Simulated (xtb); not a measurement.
# C2H5O2Si (SMILES C=C[SiH]([O])O): GFN1-xTB

Wanted: a structure relaxation of C2H5O2Si. 

The calculation is run with xtb 6.7.1 later snapshot.

1 further run of the same task is left out (set aside as unsound or not needed).

## Step 1: The structure to begin with

C2H5O2Si: 10 atoms, total charge 0, spin state doublet. SMILES: `C=C[SiH]([O])O`. The shape is that of a GFN2-xTB optimisation. This is one conformer, not always the lowest. The run starts from this shape.

Bond lengths: C1–C2 1.299 Å, C2–Si3 2.012 Å, Si3–O4 1.524 Å, Si3–O5 1.629 Å, C1–H6 1.084 Å, C1–H7 1.077 Å, C2–H8 1.071 Å, Si3–H9 1.468 Å, O5–H10 0.953 Å. Some angles: C1–C2–Si3 119.4°, C2–Si3–O4 99.0°, C2–Si3–O5 105.0°, O4–Si3–O5 118.6°, C1–C2–H8 128.8°, Si3–C2–H8 111.7°, C2–C1–H6 121.7°, C2–C1–H7 122.7°, C2–Si3–H9 96.4°, O4–Si3–H9 124.6°.

## Step 2: A geometry optimisation at GFN1-xTB

struc.xyz

```xyz
10
C2H5O2Si
C     -0.61808000     0.77686000     1.26945000
C      0.16859000    -0.21043000     0.96490000
Si     0.27612000    -0.83482000    -0.94501000
O     -0.67760000    -2.02084000    -0.86160000
O     -0.16127000     0.45728000    -1.83585000
H     -0.71621000     1.13430000     2.28838000
H     -1.21293000     1.29526000     0.53612000
H      0.76001000    -0.82264000     1.61465000
H      1.73919000    -0.94315000    -1.00010000
H      0.44217000     1.16817000    -2.03093000
```

Started as:

```bash
xtb struc.xyz -c 0 -u 1 --gfn 1 --opt vtight -P 1 | tee out.txt
```

What it wrote:

```text
* xtb version 6.7.1
[...]
          :  # basis functions                  36          :
[...]
          :  # electrons                        29          :
[...]
          :  Hamiltonian                  GFN1-xTB          :
[...]
          :  net charge                          0          :
          :  unpaired electrons                  1          :
[...]
   *** convergence criteria satisfied after 12 iterations ***
[...]
   *** GEOMETRY OPTIMIZATION CONVERGED AFTER 35 ITERATIONS ***
[...]
   *** convergence criteria satisfied after 3 iterations ***
[...]
         ::                     SUMMARY                     ::
         :::::::::::::::::::::::::::::::::::::::::::::::::::::
         :: total energy             -18.221557546946 Eh    ::
         :: gradient norm              0.000082205148 Eh/a0 ::
         :: HOMO-LUMO gap              3.910576440491 eV    ::
         ::.................................................::
         :: SCC energy               -18.416333620900 Eh    ::
         :: -> electrostatic           0.090500084946 Eh    ::
         :: repulsion energy           0.197965801882 Eh    ::
         :: dispersion energy         -0.003189727928 Eh    ::
         :: halogen bond corr.         0.000000000000 Eh    ::
         :: add. restraining           0.000000000000 Eh    ::
         :: total charge               0.000000000000 e     ::
         :::::::::::::::::::::::::::::::::::::::::::::::::::::
[...]
        15        1.0000           -0.4161397             -11.3237 (HOMO)
        16                         -0.2724286              -7.4132 (LUMO)
[...]
     #   Z sym  total        # sym  WBO       # sym  WBO       # sym  WBO
 ---------------------------------------------------------------------------
     1   6      3.994 --     2      2.006     7      0.959     6      0.932
     2   6      3.820 --     1      2.006     8      0.950     3      0.656
                             9      0.102
     3  14      5.018 --     4      2.108     5      1.368     9      0.772
                             2      0.656
     4   8      2.275 --     3      2.108
     5   8      2.280 --     3      1.368    10      0.842
     6   1      1.003 --     1      0.932
     7   1      1.008 --     1      0.959
     8   1      1.005 --     2      0.950
     9   1      0.964 --     3      0.772     2      0.102
    10   1      0.870 --     5      0.842
 ---------------------------------------------------------------------------
[...]
          | TOTAL ENERGY              -18.221557546946 Eh   |
          | GRADIENT NORM               0.000082205148 Eh/α |
          | HOMO-LUMO GAP               3.910576440491 eV   |
           -------------------------------------------------
[...]
```

Standard error:

```text
normal termination of xtb
```

It also wrote xtbopt.xyz:

```text
10
 energy: -18.221557546946 gnorm: 0.000082205148 xtb: 6.7.1
C           -0.39041862186292        0.90149051982952        1.31510062325579
C           -0.02309903536940       -0.31291183357776        0.97706494451052
Si           0.34456139616693       -0.84923618702580       -0.90644864198022
O           -0.12833966629006       -2.27717653881541       -1.13963648576627
O           -0.06794431918750        0.44977828472068       -1.75543166322173
H           -0.72555924468127        1.13184975854834        2.32378663518019
H           -0.41744262657753        1.73849900171591        0.62935324825183
H            0.06468170092414       -1.14407540869802        1.66509545073300
H            1.77337627186000       -0.68576754696052       -0.71554582451592
H           -0.42982585498239        1.04753995026311       -2.39332828644712
```

It took 0.25 s on 1 thread of Arm Neoverse V1, shared host.

The path in brief:

| step | energy from the first frame kept (eV) |
| --- | --- |
| 0 | 0.0000 |
| 2 | -0.0947 |
| 4 | -0.1547 |
| 6 | -0.2008 |
| 8 | -0.2218 |
| 10 | -0.2340 |
| 12 | -0.2407 |
| 14 | -0.2485 |
| 16 | -0.2558 |
| 18 | -0.2618 |
| 20 | -0.2710 |
| 22 | -0.2759 |
| 24 | -0.2790 |
| 26 | -0.2809 |
| 28 | -0.2820 |
| 30 | -0.2828 |
| 32 | -0.2828 |
| 34 | -0.2828 |

After the run. Bond lengths: C1–C2 1.313 Å, C2–Si3 1.993 Å, Si3–O4 1.522 Å, Si3–O5 1.606 Å, C1–H6 1.088 Å, C1–H7 1.082 Å, C2–H8 1.083 Å, Si3–H9 1.451 Å, O5–H10 0.946 Å. Some angles: C1–C2–Si3 123.0°, C2–Si3–O4 109.9°, C2–Si3–O5 103.6°, O4–Si3–O5 126.7°, C1–C2–H8 124.7°, Si3–C2–H8 112.3°, C2–C1–H6 121.4°, C2–C1–H7 124.0°, C2–Si3–H9 91.5°, O4–Si3–H9 115.6°.

## Step 3: Outcome

At GFN1-xTB:

```
                   quantity         value
    total energy at the end  -18.22156 Eh
              dipole moment        6.92 D
HOMO energy (partly filled)     -11.32 eV
                LUMO energy      -7.41 eV
          dispersion energy  -8.37 kJ/mol
```

**Reading.** At the final geometry: Bond lengths: C1–C2 1.313 Å, C2–Si3 1.993 Å, Si3–O4 1.522 Å, Si3–O5 1.606 Å, C1–H6 1.088 Å, C1–H7 1.082 Å, C2–H8 1.083 Å, Si3–H9 1.451 Å, O5–H10 0.946 Å. Some angles: C1–C2–Si3 123.0°, C2–Si3–O4 109.9°, C2–Si3–O5 103.6°, O4–Si3–O5 126.7°, C1–C2–H8 124.7°, Si3–C2–H8 112.3°, C2–C1–H6 121.4°, C2–C1–H7 124.0°, C2–Si3–H9 91.5°, O4–Si3–H9 115.6°. The optimisation took 35 steps and changed the energy by -0.283 eV.
